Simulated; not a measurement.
# Co2Ru: a trial structure relaxed, part 3 of 4

The task: take a trial cell of Co2Ru to zero force and stress.

DFT PBE, scalar-relativistic, plane waves, PAW. Earlier steps stand in the parts before.

### Step 4. Full relaxation

The end of the coarse run is made exact in the group found at a tolerance of 0.06 Å and reduced to its primitive cell.

Input file input.yaml:

```yaml
crystal:
  lattice:
    - [4.4759582798, 0.0, 0.0]
    - [-2.2379791399, 3.8762935766, 0.0]
    - [0.0, 0.0, 4.1019911858]
  atoms:
    - { symbol: Co, position: [0.0, 0.0, 0.0], spin: -1.52 }
    - { symbol: Co, position: [0.3233913232, 0.0, 0.5], spin: -1.52 }
    - { symbol: Co, position: [0.0, 0.3233913232, 0.5], spin: -1.52 }
    - { symbol: Co, position: [0.6766086768, 0.6766086768, 0.5], spin: -1.52 }
    - { symbol: Ru, position: [0.6666666667, 0.3333333333, 0.0] }
    - { symbol: Ru, position: [0.3333333333, 0.6666666667, 0.0] }
basis:
  ecutwfc: 420
kpoints:
  mp_grid: { grid: [12, 12, 10] }
hamiltonian:
  xc: pbe
scf:
  occupations: { method: gaussian, width: 0.1 }
output:
  forces: true
  stress: true
  eigenvalues: true
  populations: true
magnetization:
  spin_polarized: true
relax:
  adjacent_minimum: "off"
  f_tol: 0.01
  max_steps: 80
  cell: { stress_tol: 0.05 }
```

Run with:

```console
> dft run input.yaml --threads 4 --pin off --max-ram 8192MiB --backend cpu --events-out ev --progress --plain --runs-dir out
```

The program printed:

```text
Warning: RAYON_NUM_THREADS=4 ignored (pool sized by the plan → 4); use --threads N
Engine: dft, x86_64-unknown-linux-gnu
Pseudopotentials: kind: paw
Pseudopotential: Co, paw, valence charge 17, recommended cutoff 420 eV (normal), Co.paw
Pseudopotential: Ru, paw, valence charge 16, recommended cutoff 420 eV (normal), Ru.paw
Functional definition: PBE
  parameter kappa = 0.804
  parameter beta = 0.06672455060314922
  exchange = pbe_x(kappa = kappa, mu = beta*pi^2/3)
  correlation = pbe_c(beta = beta)
Crystal: 6 atoms, lattice volume = 71.170 Å³
Basis set: ecut = 420 eV, 1387 PW (Γ), exchange–correlation on 60×60×60 points (8 copies of the dense FFT grid, shifted against one another)
Bands: 64, of which v1, the nominal top of the filled ones, is band 50 counted from 1 (49 counted from 0)
Symmetry: 12 space group operations
Space group: P-62m (ITA 189), of the structure as read, at distance tolerance 4.1e-5 Å
Magnetic group: BNS 189.221 (UNI 1451), of the structure as read, at distance tolerance 4.1e-5 Å
k-points: 114 of 1440 (time reversal used)
Non-local potential: Co, projectors of the file, l = 0: 3, l = 1: 2, l = 2: 3, l = 3: 1
Non-local potential: Ru, projectors of the file, l = 0: 3, l = 1: 2, l = 2: 2, l = 3: 1
PAW form: soft (Blöchl's): semilocal exchange-correlation on the pseudo side does not see the compensation charge
PAW one-centre angular grid: Co, 590 points (default); XC on 64 Gauss nodes
PAW one-centre angular grid: Ru, 590 points (default); XC on 64 Gauss nodes
Initial density: superposition of atomic densities (chi_scale 0.1, normalization cell)
Starting moments: Σ|m| = 6.08 μB on 4 of 6 sites
Initial wavefunctions: pseudopotential atomic-orbital guess
Functional: x = pbe(κ = 0.804, μ = 0.2195149727645171), c = pbe(β = 0.06672455060314922)
SCF iter   1: F=—  HF=-32260.403037 eV  |F-HF|=—  |Δ(HF+E_count)|=         —  Δρ=6.90e-2 (↑6.90e-2 ↓6.06e-2)  dr2=1.48e1  dr2_m=1.39e-1  M=-5.323 μB ∫|m|=5.934 μB  β_m=0.30  ethr=3.10e-3  ⟨swp⟩=5.6  Hψ=44213  notcnv=0  defer=185
Mixer restart at iter 1: flushing history
preconditioner: auto → Kerker (q_TF=auto, 2.887 Å⁻¹)  [metal: Δε(μ)=0.003 eV  Ē_g=6.943 eV  σ=0.100 eV  W_gap=0.01  n_scr=26 (ndim 8)  ℏωp=31.7 eV  f_vac=0.000  D(μ)=6.59/eV (n_scr^D=70)]
spin=Collinear: Kerker preconditioning applied to the charge; magnetization (m = ρ↑ − ρ↓) channel mixes plain (no charge-response kernel on spin).
SCF iter   2: F=—  HF=-32259.473431 eV  |F-HF|=—  |Δ(HF+E_count)|=   9.30e-1  Δρ=3.96e-2 (↑3.96e-2 ↓3.71e-2)  dr2=6.09e0  dr2_m=9.06e-2  M=-5.322 μB ∫|m|=5.970 μB  β_m=0.50  ethr=3.10e-3  ⟨swp⟩=2.7  Hψ=24613  notcnv=0  defer=1209
SCF iter   3: F=—  HF=-32261.180698 eV  |F-HF|=—  |Δ(HF+E_count)|=    1.71e0  Δρ=1.37e-2 (↑1.37e-2 ↓1.18e-2)  dr2=1.84e-1  dr2_m=9.73e-3  M=-5.367 μB ∫|m|=5.979 μB  β_m=0.47  ethr=3.10e-3  ⟨swp⟩=2.3  Hψ=24314  notcnv=0  defer=1209
SCF iter   4: F=—  HF=-32261.138617 eV  |F-HF|=—  |Δ(HF+E_count)|=         —  Δρ=1.31e-2 (↑1.31e-2 ↓6.29e-3)  dr2=2.96e-1  dr2_m=1.74e-2  M=-5.119 μB ∫|m|=5.782 μB  β_m=0.47  ethr=1.84e-4  ⟨swp⟩=2.1  Hψ=29333  notcnv=0  defer=1222
Mixer restart at iter 4: flushing history
SCF iter   5: F=—  HF=-32261.263459 eV  |F-HF|=—  |Δ(HF+E_count)|=   1.25e-1  Δρ=5.58e-3 (↑5.58e-3 ↓5.34e-3)  dr2=5.45e-2  dr2_m=8.19e-3  M=-5.103 μB ∫|m|=5.760 μB  β_m=0.60  ethr=1.84e-4  ⟨swp⟩=2.0  Hψ=20477  notcnv=0  defer=1220
SCF iter   6: F=—  HF=-32261.279385 eV  |F-HF|=—  |Δ(HF+E_count)|=   1.59e-2  Δρ=7.10e-3 (↑7.10e-3 ↓2.83e-3)  dr2=8.84e-2  dr2_m=4.03e-3  M=-5.047 μB ∫|m|=5.708 μB  β_m=0.58  ethr=5.45e-5  ⟨swp⟩=2.4  Hψ=22181  notcnv=0  defer=1222
SCF iter   7: F=—  HF=-32261.265041 eV  |F-HF|=—  |Δ(HF+E_count)|=   1.43e-2  Δρ=3.71e-3 (↑3.71e-3 ↓2.41e-3)  dr2=1.67e-2  dr2_m=7.29e-4  M=-5.068 μB ∫|m|=5.715 μB  β_m=0.79  ethr=5.45e-5  ⟨swp⟩=2.0  Hψ=22430  notcnv=0  defer=1222
SCF iter   8: F=—  HF=-32261.276461 eV  |F-HF|=—  |Δ(HF+E_count)|=   1.14e-2  Δρ=2.17e-3 (↑2.17e-3 ↓1.15e-3)  dr2=4.41e-3  dr2_m=2.84e-4  M=-5.097 μB ∫|m|=5.741 μB  β_m=0.90  ethr=1.67e-5  ⟨swp⟩=1.2  Hψ=17219  notcnv=0  defer=1199
SCF iter   9: F=—  HF=-32261.277302 eV  |F-HF|=—  |Δ(HF+E_count)|=   8.41e-4  Δρ=8.78e-4 (↑5.62e-4 ↓8.78e-4)  dr2=7.42e-4  dr2_m=6.36e-5  M=-5.112 μB ∫|m|=5.755 μB  β_m=0.73  ethr=4.41e-6  ⟨swp⟩=2.0  Hψ=26037  notcnv=0  defer=1202
SCF iter  10: F=—  HF=-32261.277214 eV  |F-HF|=—  |Δ(HF+E_count)|=   8.88e-5  Δρ=4.54e-4 (↑2.89e-4 ↓4.54e-4)  dr2=2.24e-4  dr2_m=2.00e-5  M=-5.114 μB ∫|m|=5.756 μB  β_m=0.75  ethr=7.42e-7  ⟨swp⟩=2.0  Hψ=22879  notcnv=0  defer=1201
SCF iter  11: F=—  HF=-32261.277173 eV  |F-HF|=—  |Δ(HF+E_count)|=   4.05e-5  Δρ=2.02e-4 (↑2.02e-4 ↓1.14e-4)  dr2=2.60e-5  dr2_m=6.20e-6  M=-5.119 μB ∫|m|=5.761 μB  β_m=0.75  ethr=2.24e-7  ⟨swp⟩=2.0  Hψ=23225  notcnv=0  defer=1201
SCF iter  12: F=—  HF=-32261.277172 eV  |F-HF|=—  |Δ(HF+E_count)|=   1.13e-6  Δρ=1.16e-4 (↑1.16e-4 ↓6.61e-5)  dr2=1.27e-5  dr2_m=1.57e-6  M=-5.122 μB ∫|m|=5.764 μB  β_m=0.87  ethr=2.60e-8  ⟨swp⟩=2.0  Hψ=18092  notcnv=0  defer=1201
SCF iter  13: F=—  HF=-32261.277173 eV  |F-HF|=—  |Δ(HF+E_count)|=   1.13e-6  Δρ=4.74e-5 (↑4.74e-5 ↓2.11e-5)  dr2=2.68e-6  dr2_m=1.29e-7  M=-5.124 μB ∫|m|=5.765 μB  β_m=0.94  ethr=1.27e-8  ⟨swp⟩=1.9  Hψ=17707  notcnv=0  defer=1201
SCF iter  14: F=—  HF=-32261.277173 eV  |F-HF|=—  |Δ(HF+E_count)|=   1.14e-7  Δρ=8.89e-6 (↑8.89e-6 ↓6.35e-6)  dr2=4.57e-8  dr2_m=3.23e-8  M=-5.124 μB ∫|m|=5.765 μB  β_m=0.89  ethr=2.68e-9  ⟨swp⟩=1.9  Hψ=16737  notcnv=0  defer=1201
SCF iter  15: F=—  HF=-32261.277173 eV  |F-HF|=—  |Δ(HF+E_count)|=   1.34e-8  Δρ=9.63e-6 (↑9.63e-6 ↓3.19e-6)  dr2=7.44e-8  dr2_m=8.21e-9  M=-5.124 μB ∫|m|=5.765 μB  β_m=0.95  ethr=4.57e-11  ⟨swp⟩=2.0  Hψ=25288  notcnv=0  defer=1201
SCF iter  16: F=-32261.277173 eV  HF=-32261.277173 eV  |F-HF|=1.68e-8  |Δ(HF+E_count)|=   4.67e-9  Δρ=4.13e-6 (↑4.13e-6 ↓1.34e-6)  dr2=1.86e-8  dr2_m=1.64e-9  M=-5.124 μB ∫|m|=5.765 μB  ethr=4.57e-11  ⟨swp⟩=8.4  Hψ=56703  notcnv=0
SCF 1 converged in 16 iterations: F = -32261.277173 eV  dr2 = 1.86e-8
relax step   1: F+E_penalty+E_count = -32261.27717294 eV  Δ(F+E_penalty+E_count) = +0.000e0 eV  max|allowed force component| = 3.658e-2 eV/Å  Δτ_max = 0.0000 Å  P = -0.453 GPa  Ω = 71.170 Å³  (16 SCF iters, dr2 threshold 1.00e-7 eV, accepted)
[... 17 lines left out ...]
relax step   2: F+E_penalty+E_count = -32261.27778714 eV  Δ(F+E_penalty+E_count) = -6.142e-4 eV  max|allowed force component| = 2.457e-2 eV/Å  Δτ_max = 0.0015 Å  P = -0.008 GPa  Ω = 71.037 Å³  energy of the carried Pulay correction = +1.121e-4 eV  (9 SCF iters, dr2 threshold 6.00e-7 eV, accepted)
[... 14 lines left out ...]
relax step   3: F+E_penalty+E_count = -32261.27790110 eV  Δ(F+E_penalty+E_count) = -1.140e-4 eV  max|allowed force component| = 6.701e-3 eV/Å  Δτ_max = 0.0019 Å  P = +0.042 GPa  Ω = 71.028 Å³  energy of the carried Pulay correction = +1.199e-4 eV  (9 SCF iters, dr2 threshold 3.77e-8 eV, accepted)
[... 13 lines left out ...]
relax step   4: F+E_penalty+E_count = -32261.27778516 eV  Δ(F+E_penalty+E_count) = +1.159e-4 eV  max|allowed force component| = 6.706e-3 eV/Å  Δτ_max = 0.0000 Å  P = +0.040 GPa  Ω = 71.028 Å³  stress off target by 4.28e-2 GPa  SCF on the basis re-selected at this cell (its energy is not comparable with the rows above)  (9 SCF iters)
basis re-selected at this cell: Δ(F+E_penalty+E_count) = +1.159e-4 eV, ΔP = -0.001 GPa vs the last step (what re-selecting the basis moved, of the pressure what is left beyond the Pulay correction that the steps carried, after the strain that the cell walked since its last selection, with what the two solves' SCF thresholds leave and, on support functions, any second-order correction that the steps lacked; it is no measure of the basis error at this ecutwfc). This SCF's stress stands 4.28e-2 GPa from its target on what of the cell is left free (relax.cell.stress_tol is 5.00e-2 GPa) and its largest allowed force component is 6.71e-3 eV/Å (relax.f_tol is 1.00e-2 eV/Å): within both
SCF converged after 9 iterations
Magnetization: -5.1115 μB (47.4442 up, 52.5558 down)
Absolute magnetization: 5.7554 μB (∫|ρ↑−ρ↓|, with the PAW one-centre terms)
Spin contamination: 0.2377 ħ² per cell (⟨S²⟩ above its minimum at these occupations)
Per-site moments (μB) at R_I (Å): [(-1.393892647817956, 1.0364064175440837), (-1.314426542296652, 1.0350997638954196), (-1.3144265422966512, 1.0350997638954196), (-1.314426542296651, 1.0350997638954196), (-0.013635797990150305, 1.0513777668542157), (-0.013635797990150116, 1.0513777668542155)]
Free energy (F): -32261.277785 eV
Harris-Foulkes:  -32261.277785 eV  (|F-HF|=7.28e-12)
Internal energy: -32261.235181 eV  (E = F + TS)
E sigma→0 (E₀):  -32261.256483 eV
Entropy (-TS):   -0.042605 eV (-7.101 meV/atom)
Fermi energy:    20.396205 eV
--- Per-component energies (eV) ---
  E_band       = -1066.032860
  E_kinetic    = 2842.983373
  E_local      = -14094.198833  (includes V_loc(G=0)·N_el)
  E_nonlocal   = 2502.565324
  E_hartree    = 5689.177802
  E_xc         = -1017.128275
  E_vxc        = -1299.233656  (∫ρ·V_xc dr)
  E_paw        = -12981.242894  (= ΣΔE_a)
  E_vpaw       = -2396.504786  (= ΣTr[D̂ρ^β])
  E_aug_tail   = -0.000059  (compensation charges beyond the density's cutoff)
  E_ewald      = -15203.391619
  E_smearing   = -0.042605  (= −TS)
  E_closure    = 0.000000  (closes the sum)
  Σ components = -32261.277785   (vs F -32261.277785, Δ=0.00e0)
--- Forces (eV/Å), atoms counted from 1 ---
  atom   1  Co     0.00000000    -0.00000000     0.00000000
  atom   2  Co     0.00670570     0.00000000     0.00000000
  atom   3  Co    -0.00335285     0.00580731     0.00000000
  atom   4  Co    -0.00335285    -0.00580731     0.00000000
  atom   5  Ru     0.00000000    -0.00000000     0.00000000
  atom   6  Ru     0.00000000     0.00000000    -0.00000000
  max |Σ_I F_I| component: 3.15e-17 eV/Å
--- Stress (GPa, compression-positive) ---
        0.038838       0.000000      -0.000000
       -0.000000       0.038838      -0.000000
       -0.000000      -0.000000       0.042822
  P = ⅓ Tr σ = 0.0402 GPa (0.402 kbar)
--- Band table (eV; the first three rows and the last of 228) ---
  k-point 0 ↑: bands = ["-73.8635", "-73.8346", "-73.8346", "-73.7471", "-52.5998", "-52.4597", "-37.2798", "-37.2244", "-37.2244", "-37.1624", "-37.1624", "-37.1519", "-37.1398", "-37.0967", "-37.0967", "-37.0073", "-37.0073", "-36.9455", "-22.8073", "-22.8073", "-22.5881", "-22.4626", "-22.2768", "-22.2768", "11.7771", "15.0389", "16.1482", "16.1482", "16.4419", "16.4419", "16.7264", "17.3729", "17.3729", "17.4316", "17.9076", "17.9076", "18.7405", "18.7405", "18.7819", "19.0373", "19.0721", "19.5303", "19.5303", "19.7710", "19.7710", "19.8376", "19.8376", "20.8125", "21.0606", "21.0606", "21.1231", "21.2985", "21.2985", "21.4014", "21.4014", "21.4924", "25.6981", "25.7505", "25.7505", "27.0191", "27.0191", "27.5700", "28.7588", "33.6459"]
[... 3 lines left out ...]
--- Relaxed structure (3 steps of the walk, 3 accepted, 1 SCFs on fresh bases) ---
  F+E_penalty+E_count = -32261.27778516 eV   max|allowed force component| = 6.706e-3 eV/Å   (the final SCF, on the basis selected at the relaxed cell)
  cell:  # Å, volume = 71.0280 Å³
    - [4.46958878327671, 2.357187234779572e-19, 8.667279511185707e-35]
    - [-2.234794391638355, 3.870777430787611, 1.6712276351169012e-35]
    - [7.943126798150935e-35, 6.354501438520747e-35, 4.105479909869266]
  atoms:
    - { symbol: Co, position: [7.449718250655587e-21, -9.323357919641309e-21, 0.0] }
    - { symbol: Co, position: [0.3241380841222901, -2.52788400220117e-20, 0.49999999999999994] }
    - { symbol: Co, position: [5.551115123125783e-17, 0.3241380841222902, 0.49999999999999994] }
    - { symbol: Co, position: [0.6758619158777098, 0.6758619158777098, 0.49999999999999994] }
    - { symbol: Ru, position: [0.6666666666666667, 0.33333333333333337, 0.0] }
    - { symbol: Ru, position: [0.33333333333333337, 0.6666666666666669, -1.3363823550460978e-51] }
--- Löwdin populations: 6 sites ---
  site symbol       q [e]    m [muB]
     0     Co     16.6886    -1.3951
     1     Co     16.6710    -1.2867
     2     Co     16.6710    -1.2867
     3     Co     16.6710    -1.2867
     4     Ru     16.1509    -0.0147
     5     Ru     16.1509    -0.0147
  spilling = 0.009964 (of n_electrons = 100.000000)
```

Run time: 4.7 min. Hardware: 4 threads of Intel Xeon at 2.50GHz (Skylake/Cascade Lake), shared host; peak memory 1 GiB.

Step by step:

```csv
step,energy from step 1 (eV/cell),largest force component (eV/Å),pressure (GPa),volume (Å³)
1,0.0000,0.0366,-0.45,71.17
2,-0.0006,0.0246,-0.01,71.04
3,-0.0007,0.0067,0.04,71.03
4,-0.0006,0.0067,0.04,71.03
```

Step 1 is the start. Step 4 repeats the geometry before it on a plane-wave basis chosen anew for that cell, so its energy need not be comparable with the rows above.

|  | before | after | change |
| --- | --- | --- | --- |
| a (Å) | 4.476 | 4.470 | -0.1 % |
| b (Å) | 4.476 | 4.470 | -0.1 % |
| c (Å) | 4.102 | 4.105 | +0.1 % |
| volume (Å³/atom) | 11.86 | 11.84 | -0.2 % |
| shortest distance (Å) | 2.507 | 2.509 | +0.1 % |
| space group (0.01 Å) | P-62m | P-62m | same |

The run keeps the 12 symmetry operations of the start, so it could not have lowered the symmetry.

By site:

```csv
atom,moment in the atom's sphere (μB),Löwdin electrons
Co1,-1.39,16.69
Co2,-1.31,16.67
Co3,-1.31,16.67
Co4,-1.31,16.67
Ru5,-0.01,16.15
Ru6,-0.01,16.15
```

The Löwdin counts miss 1.00 of the 100 electrons, which the atomic orbitals do not span, so they are no charges.

(Part 3 of 4 ends here.)
